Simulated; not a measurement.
**C3H4O (methylketene): HF/STO-3G**

Aim: the electronic atomisation energy of C3H4O (methylketene) at HF/STO-3G, from 4 runs. 

The results are computed with an electronic-structure code.

## 1. The molecule

C3H4O has 8 atoms, charge 0, and is taken as a singlet. SMILES: `CC=C=O`. The coordinates come from a PBE0-D4/def2-TZVP relaxation.

Bond lengths: C1–C2 1.502 Å, C2–C3 1.308 Å, C3–O4 1.160 Å, C1–H5 1.093 Å, C1–H6 1.093 Å, C1–H7 1.090 Å, C2–H8 1.084 Å. Angles: C1–C2–C3 123.5°, C2–C3–O4 179.9°, C1–C2–H8 121.0°, C3–C2–H8 115.6°, C2–C1–H5 111.1°, C2–C1–H6 111.1°, C2–C1–H7 111.3°, H5–C1–H6 107.9°, H5–C1–H7 107.7°, H6–C1–H7 107.7°.

## 2. A single-point energy at HF/STO-3G

Input file in.yaml:

```yaml
basis:
  gaussian:
    orbitals: STO-3G
crystal:
  periodic: [false, false, false]
  atoms:
    - symbol: C
      position_ang: [-0.527260, 0.797080, -0.183660]
    - symbol: C
      position_ang: [-0.086970, -0.563690, 0.274760]
    - symbol: C
      position_ang: [1.122630, -1.027770, 0.097370]
    - symbol: O
      position_ang: [2.196540, -1.437400, -0.061070]
    - symbol: H
      position_ang: [-1.351730, 0.723880, -0.897750]
    - symbol: H
      position_ang: [-0.866500, 1.405090, 0.659100]
    - symbol: H
      position_ang: [0.287360, 1.332930, -0.671970]
    - symbol: H
      position_ang: [-0.774070, -1.230150, 0.783200]
hamiltonian:
  xc: hf
accuracy: high
output:
  orbitals: {seedname: orbitals}
```

On the command line:

```
dft run in.yaml --threads 1 --pin off --max-ram 3480MiB --events-out events.jsonl --progress --plain --runs-dir runs
```

What it wrote:

```text
Warning: RAYON_NUM_THREADS=1 ignored (pool sized by the plan → 1); use --threads N
Functional definition: HF
  name "HF"
  exchange = exact_x
  correlation = 0
462 factors; integrals over basis functions are off by at most 3.0e-8 eV
mean field evaluation 1: about -5121.6886 eV, gradient 2.7e1 eV
mean field evaluation 2: about -5121.8195 eV, gradient 2.7e1 eV
mean field evaluation 4: about -5124.0412 eV, gradient 2.8e0 eV
mean field evaluation 8: about -5124.0883 eV, gradient 2.4e-4 eV
mean field -5124.08619593 eV, -188.3066944701 hartree, gradient 9.9e-8 eV, S^2 0.000000; 0 other end points of the search recorded, 0 dependent functions left out
reference -5124.08619593 eV, -188.3066944701 hartree; 15, 15 occupied and 9, 9 virtual orbitals, 462 factors
Total energy: -5124.08619593 eV, -188.3066944701 hartree
```

Wall time 0.1 s (1 thread of AMD EPYC 9R45 (Zen 5), shared host).

## 3. The C atom

Input file job.yaml:

```yaml
crystal:
  periodic: [false, false, false]
  atoms:
    - {symbol: C, position_ang: [0.000000, 0.000000, 0.000000]}
basis:
  gaussian:
    orbitals: STO-3G
magnetization:
  spin_polarized: true
  initial_magnetization: 2
hamiltonian:
  xc: hf
accuracy: high
```

Run the same way, it converges to -37.19839 Eh (log not shown).

## 4. The H atom

Input file in.yaml:

```yaml
crystal:
  periodic: [false, false, false]
  atoms:
    - symbol: H
      position_ang: [0.000000, 0.000000, 0.000000]
basis:
  gaussian:
    orbitals: STO-3G
magnetization:
  spin_polarized: true
  initial_magnetization: 1
hamiltonian:
  xc: hf
accuracy: high
```

Run the same way, it converges to -0.46658 Eh (log not shown).

## 5. The O atom at the same level

Input file in.yaml:

```yaml
crystal:
  periodic: [false, false, false]
  atoms:
    - {symbol: O, position_ang: [0.000000, 0.000000, 0.000000]}
basis:
  gaussian:
    orbitals: STO-3G
accuracy: high
hamiltonian:
  xc: hf
magnetization:
  spin_polarized: true
  initial_magnetization: 2
```

Run the same way, it converges to -73.80415 Eh (log not shown).

## 6. What came out

Level: HF/STO-3G.

```
                     quantity          value
       molecule: total energy  -188.30669 Eh
        molecule: HOMO energy       -6.94 eV
        molecule: LUMO energy        7.44 eV
      molecule: HOMO–LUMO gap       14.37 eV
         C atom: total energy   -37.19839 Eh
                 C atom: ⟨S²⟩          2.000
         H atom: total energy    -0.46658 Eh
                 H atom: ⟨S²⟩          0.750
         O atom: total energy   -73.80415 Eh
                 O atom: ⟨S²⟩          2.000
electronic atomisation energy      28.328 eV
```

What this shows: Taking the molecule apart into free atoms costs 28.33 eV (2733 kJ/mol), before zero-point energy and without spin-orbit coupling. Hartree–Fock lacks the correlation of the bonding pairs, which as a rule makes this value much too low; in minimal bases other errors can mask that.
